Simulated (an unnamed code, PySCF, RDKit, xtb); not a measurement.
# Which structure has the formula CH7BrGeSi?

Task: start from the formula CH7BrGeSi, draw up candidate structures, narrow them down in stages, and characterise the one that lies lowest at 298.15 K.

Plan: many cheap relaxations first (GFN2-xTB), then density-functional screening, relaxation at B3LYP/6-31G*, vibrations and a final energy. The numbers are computed, not measured.

7 further runs of the same task are left out: 7 set aside as unsound or not needed.

### Step 1. Possible bonding patterns

A program enumerates the bonding patterns with one Lewis structure each (two rings at most, one unusual centre or charged pair), with their diastereomers. O–O, O–halogen and N–halogen bonds and N–N–N chains are not drawn. That gives 9 candidates.

```csv
label,SMILES,spin
c055,C[Si@H]([GeH3])Br,singlet
c064,[CH3][Ge@H]([SiH3])[Br],singlet
c304,[SiH3][CH2][GeH2][Br],singlet
c381,[SiH3][GeH2][CH2]Br,singlet
c393,C[SiH2][GeH2][Br],singlet
c874,[SiH3][C@H]([GeH3])Br,singlet
c917,[CH3][GeH2][SiH2]Br,singlet
c939,[GeH3][CH2][SiH2]Br,singlet
c954,[GeH3][SiH2]CBr,singlet
```

Candidates are built by distance geometry, with a force field where one applies, in up to four conformers (letters a to d). 16 starts with atoms placed at random are added, to find patterns that the rules miss.

Q: Predict the outcome of this search (final energies at CCSD(T)/def2-SVP + MP2/def2-TZVPP - MP2/def2-SVP).

| quantity | value |
| --- | --- |
| lowest structure found | C[Si@H]([GeH3])Br, singlet, C1 |
| next finalist | C[SiH2][GeH2][Br], singlet, 3.4 kcal/mol higher in G |
| share at equilibrium, among the finalists | 99.5 % |
| harmonic wavenumbers, lowest and highest (B3LYP/6-31G*) | 82 and 3140 cm⁻¹ |
| rotational constants, same geometry | 0.1002, 0.02883, 0.02355 cm⁻¹ |
| dipole moment (PBE0/def2-TZVPD) | 1.97 D |
| HOMO energy (PBE0/def2-TZVPD) | -7.79 eV |
| LUMO energy (PBE0/def2-TZVPD) | -0.57 eV |
| HOMO–LUMO gap (PBE0/def2-TZVPD) | 7.22 eV |
| lowest excitation (TD-PBE0/def2-SVPD) | 5.96 eV (f = 0.044) |
| strongest of the states computed, same level | 7.01 eV (f = 0.194) |
| lowest triplet excitation, same level, Tamm-Dancoff | 5.38 eV |
| vertical ionisation energy | 9.61 eV |
| vertical electron affinity | -0.71 eV (unbound: the value depends on the basis) |
| vertical triplet less singlet | +5.39 eV |

`C[Si@H]([GeH3])Br` comes out lowest. Among the finalists first place is clear (3.4 kcal/mol); structures outside the list aren't covered. HF/STO-3G, r2SCAN-D4/def2-SVP, B3LYP/6-31G*, HF/def2-SVP and MP2/def2-SVP already put its bonding pattern lowest among the structures in one piece; GFN2-xTB favours the singlet [CH3][Ge@H]([SiH3])[Br]. Lowest found is not proven lowest: the search is finite, and each finalist counts with one conformer. Patterns outside the rules of the enumeration were met only by chance. The lowest isomer need not be the one that is made and kept in a bottle, which depends on barriers.
